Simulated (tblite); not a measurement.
# GFN1-xTB run of B2Si2H6 (SMILES [SiH3]B1B[SiH2]1)

What is the energy difference between two shapes of B2Si2H6 at GFN1-xTB? Input form: a Python script.

Program for the calculation: tblite 0.8.0.

14 further runs of the same task are left out: 14 set aside as unsound or not needed.

## 1. The structure to begin with

The species is B2Si2H6 (10 atoms), meant as a singlet with charge 0. SMILES: `[SiH3]B1B[SiH2]1`. The shape was relaxed beforehand at GFN1-xTB.

Bond lengths: Si1–B2 1.968 Å, B2–B3 1.510 Å, B2–Si4 2.003 Å, B3–Si4 2.063 Å, Si1–H5 1.456 Å, Si1–H6 1.457 Å, Si1–H7 1.457 Å, B3–H8 1.184 Å, Si4–H9 1.461 Å, Si4–H10 1.462 Å. Some angles: Si1–B2–B3 151.2°, Si1–B2–Si4 112.2°, B3–B2–Si4 70.3°, B2–B3–Si4 66.1°, B2–Si4–B3 43.6°, B2–Si1–H5 109.2°, B2–Si1–H6 114.8°, B2–Si1–H7 113.9°, B2–B3–H8 160.2°, Si4–B3–H8 115.6°.

## 2. The harmonic vibrations at GFN1-xTB

Input file geom.xyz:

```xyz
10
start geometry
Si    -1.228200     1.114524    -0.717113
B     -0.225921    -0.566557    -0.511300
B      0.035810    -1.872422     0.199810
Si     1.347850    -0.365187     0.710711
H     -2.191621     0.967790    -1.798721
H     -1.990859     1.518330     0.456388
H     -0.395452     2.258174    -1.066632
H      0.419393    -2.974769     0.400998
H      1.718000     0.997294     1.087164
H      2.511000    -1.077168     1.238675
```

Input file job.py:

```python
import json
import numpy as np
from tblite.interface import Calculator
from tblite.interface import symbols_to_numbers
from ase.data import atomic_masses

symbols = list(map(str, np.loadtxt("geom.xyz", skiprows=2, usecols=0, dtype=str, ndmin=1)))
numbers = np.array(symbols_to_numbers(symbols))
positions = np.loadtxt("geom.xyz", skiprows=2, usecols=(1, 2, 3), ndmin=2) / 0.5291772

tb = Calculator("GFN1-xTB", numbers, positions, charge=0, uhf=0)
tb.set("verbosity", 0)
tb.set("accuracy", 0.01)
result = tb.singlepoint()
h = 0.005  # bohr
n = positions.size
H, D = np.zeros((n, n)), np.zeros((n, 3))
for a in range(n):
    g, d = [], []
    for sign in (1, -1):
        x = positions.ravel().copy()
        x[a] += sign * h
        tb.update(x.reshape(-1, 3))
        y = tb.singlepoint()
        g.append(y.get('gradient').ravel())
        d.append(y.get('dipole'))
    H[a], D[a] = (g[0] - g[1]) / (2 * h), (d[0] - d[1]) / (2 * h)
mass = np.repeat(atomic_masses[numbers], 3)
H = (H + H.T) / 2 / np.sqrt(np.outer(mass, mass))
# project out translations and rotations
com = positions - atomic_masses[numbers] @ positions / atomic_masses[numbers].sum()
T = [np.tile(v, len(numbers)) for v in np.eye(3)] + [np.cross(com, v).ravel() for v in np.eye(3)]
U, sv, _ = np.linalg.svd((np.array(T) * np.sqrt(mass)).T)
Q = U[:, (sv > 1e-3 * sv.max()).sum():]
w, V = np.linalg.eigh(Q.T @ H @ Q)
freq = np.sign(w) * np.sqrt(np.abs(w)) * 5140.487
inten = (((Q @ V).T / np.sqrt(mass)) @ D) ** 2
inten = inten.sum(axis=1) * 974.88
print(f"E = {result.get('energy'):.8f} Eh, max gradient {np.abs(result.get('gradient')).max():.2e} Eh/bohr")
print("mode   frequency/cm^-1   IR/(km/mol)")
for i, (v, s) in enumerate(zip(freq, inten), 1):
    print(f"{i:4d} {v:14.2f} {s:14.3f}")
zpe = freq[freq > 0].sum() / 2 / 219474.63
print(f"imaginary modes: {(freq < -10).sum()}, zero-point energy {zpe:.6f} Eh = {zpe * 627.5095:.4f} kcal/mol")
out = {k: np.asarray(result.get(k)).tolist() for k in ("energy", "gradient", "charges", "dipole", "orbital-energies", "orbital-occupations")}
out.update(symbols=symbols, positions=(positions * 0.529177210903).tolist(), frequencies=freq.tolist(), intensities=inten.tolist(), zpe=zpe)
json.dump(out, open("results.json", "w"))
```

The run is started by

```bash
$ python job.py
```

The program printed:

```text
E = -9.68194766 Eh, max gradient 2.83e-05 Eh/bohr
mode   frequency/cm^-1   IR/(km/mol)
   1           6.85          0.287
   2          87.67          2.836
   3         124.82          1.107
   4         186.79          0.924
   5         297.04          8.892
   6         439.22         35.830
   7         490.87        198.672
   8         510.39         35.083
   9         516.12        128.657
  10         583.88         78.119
  11         595.62          8.616
  12         623.07         97.447
  13         694.39        126.734
  14         843.36        862.485
  15         867.85        186.012
  16         877.07        176.493
  17         979.80        428.149
  18        1348.58         33.622
  19        2127.97        430.399
  20        2157.32        241.274
  21        2180.67        377.397
  22        2185.35        260.739
  23        2194.84        203.320
  24        2523.00        161.204
imaginary modes: 0, zero-point energy 0.053406 Eh = 33.5128 kcal/mol
```

It took 2 s on 1 thread of Intel Xeon at 2.50GHz (Skylake/Cascade Lake), shared host.

## 3. The distorted shape: energy and gradient at GFN1-xTB

Input file script.py:

```python
import json
import numpy as np
from tblite.interface import Calculator

symbols = ["Si", "B", "B", "Si", "H", "H", "H", "H", "H", "H"]
numbers = np.array([14, 5, 5, 14, 1, 1, 1, 1, 1, 1])
positions = np.array([  # bohr
    [-1.968019, 1.751313, -1.936434],
    [-0.190108, -1.328468, -0.977039],
    [0.758364, -3.926199, -0.482441],
    [3.042533, -1.140043, 0.824720],
    [-3.776563, 1.410123, -4.039208],
    [-3.949943, 3.265296, 0.720307],
    [-0.302698, 3.841105, -2.791309],
    [1.395769, -6.007411, -0.159941],
    [3.887996, 1.473391, 1.346908],
    [5.218987, -2.483525, 1.976527],
])

calculator = Calculator("GFN1-xTB", numbers, positions, charge=0, uhf=0)
calculator.set("verbosity", 0)
calculator.set("accuracy", 0.1)
calculator.add("spin-polarization", 1.0)
res = calculator.singlepoint()

print(f"total energy: {res.get('energy') * 2625.4996:.8f} kJ/mol")
eps = np.atleast_2d(res.get("orbital-energies")) * 27.211386
occ = np.atleast_2d(res.get("orbital-occupations"))
filled = occ.sum(axis=0) if eps.shape[0] == 1 else occ[0]
homo = np.nonzero(filled > 0.5)[0].max()
print(f"HOMO {eps[0, homo]:.4f} eV")
if homo + 1 < eps.shape[1]:
    print(f"LUMO {eps[0, homo + 1]:.4f} eV, gap {eps[0, homo + 1] - eps[0, homo]:.4f} eV")
mu = res.get("dipole") * 2.541746
print(f"|mu|: {np.linalg.norm(mu):.4f} D, components " + " ".join(f"{c:.4f}" for c in mu))
q = res.get("charges")
g = res.get("gradient")
print("atom     charge      dE/dx        dE/dy        dE/dz   (Eh/bohr)")
for i, s in enumerate(symbols):
    print(f"{s:<2}{i + 1:<3} {q[i]:9.4f} {g[i, 0]:12.7f} {g[i, 1]:12.7f} {g[i, 2]:12.7f}")
print(f"gradient norm {np.linalg.norm(g):.6f} Eh/bohr")
out = {k: np.asarray(res.get(k)).tolist() for k in ("energy", "gradient", "charges", "dipole", "orbital-energies", "orbital-occupations")}
out.update(symbols=symbols, positions=(positions * 0.529177210903).tolist())
json.dump(out, open("results.json", "w"))
```

The run is started by

```bash
$ python script.py
```

The program printed:

```text
total energy: -25316.88569955 kJ/mol
HOMO -10.5662 eV
LUMO -7.7924 eV, gap 2.7738 eV
|mu|: 3.7428 D, components 3.3906 -1.4464 0.6480
atom     charge      dE/dx        dE/dy        dE/dz   (Eh/bohr)
Si1      0.2268    0.0279041   -0.0340223   -0.0283942
B 2     -0.1350    0.0139605   -0.0040066    0.0063220
B 3      0.0383    0.0059957    0.0076226    0.0022451
Si4      0.3019   -0.0199867   -0.0100252   -0.0111689
H 5     -0.0669   -0.0034834    0.0016033   -0.0079814
H 6     -0.1378   -0.0317912    0.0249218    0.0420978
H 7     -0.0785    0.0048998    0.0053296   -0.0051999
H 8     -0.0332   -0.0041545    0.0059570   -0.0015647
H 9     -0.0551    0.0009484    0.0052788    0.0007521
H 10    -0.0606    0.0057073   -0.0026590    0.0028921
gradient norm 0.086090 Eh/bohr
```

Wall time 0.49 s (1 thread of Intel Xeon at 2.50GHz (Skylake/Cascade Lake), shared host).

## 4. Results

Level: GFN1-xTB.

| quantity | value |
| --- | --- |
| first shape: total energy | -9.68195 Eh |
| first shape: dipole moment | 3.10 D |
| first shape: HOMO energy | -10.54 eV |
| first shape: LUMO energy | -7.92 eV |
| first shape: HOMO–LUMO gap | 2.63 eV |
| first shape: largest force on an atom | 0.002 eV/Å |
| first shape: lowest harmonic wavenumber | 7 cm⁻¹ |
| first shape: highest harmonic wavenumber | 2523 cm⁻¹ |
| first shape: zero-point energy | 140.2 kJ/mol |
| distorted shape: total energy | -9.64269 Eh |
| distorted shape: dipole moment | 3.74 D |
| distorted shape: HOMO energy | -10.57 eV |
| distorted shape: LUMO energy | -7.79 eV |
| distorted shape: HOMO–LUMO gap | 2.77 eV |
| distorted shape: largest force on an atom | 3.000 eV/Å |
| energy change with the atoms displaced | 1.068 eV |

**Reading.** With the atoms displaced the energy rises by 1.07 eV (25 kcal/mol). All 24 modes (first shape) are real, though the softest (7 cm⁻¹) is within numerical noise. Mulliken charges (first shape) run from -0.14 on B2 to +0.30 on Si4.
